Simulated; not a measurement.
CH₇FOSi₂, SMILES O[SiH2]C[SiH2]F: vertical spin-state energies, run with an electronic-structure code through its Python package.

The script reads `ch7fosi2.xyz`:
```text
12

O    -1.78650    0.52140   -1.85890
Si   -0.52690   -0.13730   -1.13310
C    -0.37260    0.40150    0.60530
Si    1.20640   -0.49500    1.25100
F     1.36530   -0.05740    2.75870
H    -1.73030    1.50360   -2.15670
H    -0.65510   -1.60070   -1.22740
H     0.70080    0.28950   -1.92660
H    -1.22850    0.17010    1.24450
H    -0.19310    1.48390    0.71090
H     0.91990   -1.97610    1.26160
H     2.37760   -0.15860    0.50470
```

`spin.py`:
```python
# -*- coding: utf-8 -*-
"""Vertical spin-state energies of CH7FOSi2."""

import dft as az

ch7fosi2 = az.Crystal.molecule_from_extxyz("ch7fosi2.xyz")

setup = ch7fosi2.calculation()
setup = setup.basis(gaussian="def2-SVP")
setup = setup.functional("b3lyp", dispersion="d4")
found = {}
for unpaired in [0, 2]:
    data = setup.spin("collinear", total=unpaired).run().report
    s = unpaired / 2
    found[unpaired] = data["free_energy_ev"]
    print(f"2S+1 = {unpaired + 1}: E = {found[unpaired]:.5f} eV, <S^2> = {abs(data['mean_field']['state']['spin_squared']):.3f} (pure state {s * (s + 1):.2f})")
lowest = min(found, key=found.get)
for unpaired, e in found.items():
    print(f"multiplicity {unpaired + 1}: {96.485332 * (e - found[lowest]):.1f} kJ/mol above the lowest")
```

Which spin state is lowest at this geometry, and how far above lie the others?

In order: multiplicity 1 (+0.00 eV) and multiplicity 3 (+6.42 eV), all at the one geometry.

The run itself:

```console
$ python spin.py
2S+1 = 1: E = -21664.61228 eV, <S^2> = 0.000 (pure state 0.00)
2S+1 = 3: E = -21658.19288 eV, <S^2> = 2.006 (pure state 2.00)
multiplicity 1: 0.0 kJ/mol above the lowest
multiplicity 3: 619.4 kJ/mol above the lowest
```

Total energies depend on the basis set; only differences at equal settings carry meaning. The geometry is a force-field or estimated start, not a minimum of this method, and the basis set is short of its limit. All parts are taken at fixed geometry, without zero-point energy. b3lyp holds the VWN-RPA fit, as in Gaussian; the form of ORCA and Turbomole is b3lyp5. It ran for 28 s on 1 thread of Arm Neoverse V1 (shared host), peak memory 0.4 GiB.

(A comment or docstring line of the script was reworded after the run, the code is as it ran; lines on the test bed's own set-up are left out of the output.)
